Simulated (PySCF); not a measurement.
**Two attempts at C16H21B (SMILES C=C(C)[C@]12C[C@](B3/C=C\C=C/[C@H](C)/C=C\3)(C1)C2)**

Aim: energy and gradient of C16H21B at HF/6-311G (sfX2C, density fitting with cc-pvqz-jkfit).

Program for the calculation: PySCF 2.14.0.

4 further runs of the same task are left out: 2 that didn't finish, 2 set aside as unsound or not needed.

### Step 1. The structure to begin with

C16H21B has 38 atoms, charge 0, and is taken as a singlet. As SMILES, `C=C(C)[C@]12C[C@](B3/C=C\C=C/[C@H](C)/C=C\3)(C1)C2`. The coordinates come from a GFN2-xTB relaxation. This is one conformer, not always the lowest.

Some bond lengths: C1–C2 1.325 Å, C2–C3 1.499 Å, C2–C4 1.482 Å, C4–C5 1.536 Å, C5–C6 1.559 Å, C6–B7 1.573 Å, B7–C8 1.543 Å, C8–C9 1.352 Å, C9–C10 1.440 Å, C10–C11 1.337 Å, C11–C12 1.495 Å, C12–C13 1.524 Å, C12–C14 1.500 Å, B7–C15 1.544 Å, C14–C15 1.337 Å, C4–C16 1.541 Å. Some angles: C1–C2–C3 123.2°, C1–C2–C4 121.7°, C3–C2–C4 115.2°, C2–C4–C5 127.8°, C2–C4–C16 127.1°, C2–C4–C17 127.0°, C5–C4–C16 87.1°, C5–C4–C17 87.2°, C16–C4–C17 87.0°, C4–C5–C6 75.2°.

### Step 2. First attempt

File job.py:

```python
# C=C(C)[C@]12C[C@](B3/C=C\C=C/[C@H](C)/C=C\3)(C1)C2
import pyscf.grad
from pyscf import gto, scf

molecule = gto.M(
    atom='''
C     -8.903785     2.097993     2.115851
C     -7.899943     0.736653     0.270420
C     -9.439730    -0.471506    -1.777420
C     -5.138260     0.306532     0.095167
C     -3.081539     1.183214     1.945568
C     -1.625618    -0.259081    -0.169603
B      1.320673    -0.650727    -0.246080
C      2.353295    -2.805922     1.424570
C      4.537270    -4.128522     1.312585
C      6.791978    -3.630277    -0.126253
C      7.881840    -1.385547    -0.526761
C      6.859781     1.075991     0.411015
C      8.937781     2.982536     0.995149
C      5.215153     1.868561    -1.757483
C      2.830659     1.085308    -2.039846
C     -3.762917    -2.259886     0.012245
C     -3.362824     1.154434    -2.055587
H     -7.752394     2.942719     3.565006
H    -10.909540     2.420399     2.248264
H     -8.830407     0.218037    -3.619166
H     -9.171824    -2.512996    -1.749773
H    -11.437548    -0.059073    -1.539012
H     -2.731335     3.206336     2.066132
H     -3.078269     0.322690     3.813524
H      0.973606    -3.614687     2.716557
H      4.655813    -5.876973     2.389143
H      7.771064    -5.305123    -0.787279
H      9.613868    -1.284749    -1.609272
H      5.689757     0.744117     2.080966
H     10.104082     3.322120    -0.665014
H     10.144579     2.284603     2.506117
H      8.115278     4.769801     1.590696
H      6.119292     3.074112    -3.145808
H      1.824360     1.823794    -3.668204
H     -3.848749    -3.396443     1.724659
H     -4.054029    -3.428152    -1.656043
H     -3.076191     3.181940    -2.252780
H     -3.635323     0.267718    -3.892250
''',
    basis='6-p311gs',
    unit='bohr',
    verbose=4,
    spin=0,
    max_memory=9920,
)

myscf = scf.RHF(molecule)
myscf = myscf.x2c()
myscf = myscf.density_fit(auxbasis='cc-pvqz-jkfit')
myscf.kernel()

etot = myscf.e_tot
print('E = %.10f Eh' % etot)
grad = myscf.Gradients().kernel()
```

On the command line:

```
$ OMP_NUM_THREADS=8 python job.py
```

What it wrote:

```text
pyscf.lib.exceptions.BasisNotFoundError: 6-p311gs
```

Run time: 1 s. Hardware: 8 threads of Arm Neoverse N1, shared host; peak memory 0.11 GiB.

### Step 3. Reading the log

The input was rejected.

The log says `pyscf.lib.exceptions.BasisNotFoundError: 6-p311gs`. What is wrong: the input text is malformed or holds a word that the program doesn't know.

### Step 4. The mended input

File calc.py:

```python
# C=C(C)[C@]12C[C@](B3/C=C\C=C/[C@H](C)/C=C\3)(C1)C2
import pyscf.grad
from pyscf import gto, scf

molecule = gto.M(
    atom='''
C     -8.903785     2.097993     2.115851
C     -7.899943     0.736653     0.270420
C     -9.439730    -0.471506    -1.777420
C     -5.138260     0.306532     0.095167
C     -3.081539     1.183214     1.945568
C     -1.625618    -0.259081    -0.169603
B      1.320673    -0.650727    -0.246080
C      2.353295    -2.805922     1.424570
C      4.537270    -4.128522     1.312585
C      6.791978    -3.630277    -0.126253
C      7.881840    -1.385547    -0.526761
C      6.859781     1.075991     0.411015
C      8.937781     2.982536     0.995149
C      5.215153     1.868561    -1.757483
C      2.830659     1.085308    -2.039846
C     -3.762917    -2.259886     0.012245
C     -3.362824     1.154434    -2.055587
H     -7.752394     2.942719     3.565006
H    -10.909540     2.420399     2.248264
H     -8.830407     0.218037    -3.619166
H     -9.171824    -2.512996    -1.749773
H    -11.437548    -0.059073    -1.539012
H     -2.731335     3.206336     2.066132
H     -3.078269     0.322690     3.813524
H      0.973606    -3.614687     2.716557
H      4.655813    -5.876973     2.389143
H      7.771064    -5.305123    -0.787279
H      9.613868    -1.284749    -1.609272
H      5.689757     0.744117     2.080966
H     10.104082     3.322120    -0.665014
H     10.144579     2.284603     2.506117
H      8.115278     4.769801     1.590696
H      6.119292     3.074112    -3.145808
H      1.824360     1.823794    -3.668204
H     -3.848749    -3.396443     1.724659
H     -4.054029    -3.428152    -1.656043
H     -3.076191     3.181940    -2.252780
H     -3.635323     0.267718    -3.892250
''',
    basis='6-311g',
    spin=0,
    max_memory=9920,
    verbose=4,
    charge=0,
    unit='bohr',
)

mf = scf.RHF(molecule)
mf = mf.sfx2c1e()
mf = mf.density_fit(auxbasis='cc-pvqz-jkfit')
mf.kernel()

energy = mf.e_tot
print(f'total energy: {energy:.8f} hartree')
grad = mf.Gradients().kernel()
```

On the command line:

```
$ OMP_NUM_THREADS=8 python calc.py
```

What it wrote:

```text
PySCF version 2.14.0

[... 101 lines left out ...]
converged SCF energy = -642.750339472564
total energy: -642.75033947 hartree
[... 1 line left out ...]
******** <class 'pyscf.df.grad.rhf.Gradients'> for <class 'pyscf.df.df_jk.DFsfX2C1eRHF'> ********
unit = Eh/Bohr
--------------- DFsfX2C1eRHF gradients ---------------
         x                y                z
0 C     0.0022785011    -0.0021379319    -0.0029366531
1 C     0.0007228501    -0.0025126820    -0.0038647892
2 C     0.0037771895     0.0013711741     0.0026970915
[... 34 lines of this table left out ...]
37 H    -0.0006682045    -0.0022451784    -0.0049775913
----------------------------------------------
```

Run time: 96 s. Hardware: 8 threads of Arm Neoverse N1, shared host; peak memory 3.7 GiB.

### Step 5. Results

At HF/6-311G (sfX2C, density fitting with cc-pvqz-jkfit):

| quantity | value |
| --- | --- |
| total energy | -642.75034 Eh |
| dipole moment | 2.08 D |
| HOMO energy | -8.72 eV |
| LUMO energy | 2.00 eV |
| HOMO–LUMO gap | 10.72 eV |
| largest force on an atom | 1.190 eV/Å |

In words: The largest force is 1.19 eV/Å: the shape isn't a stationary point for this species at this level.
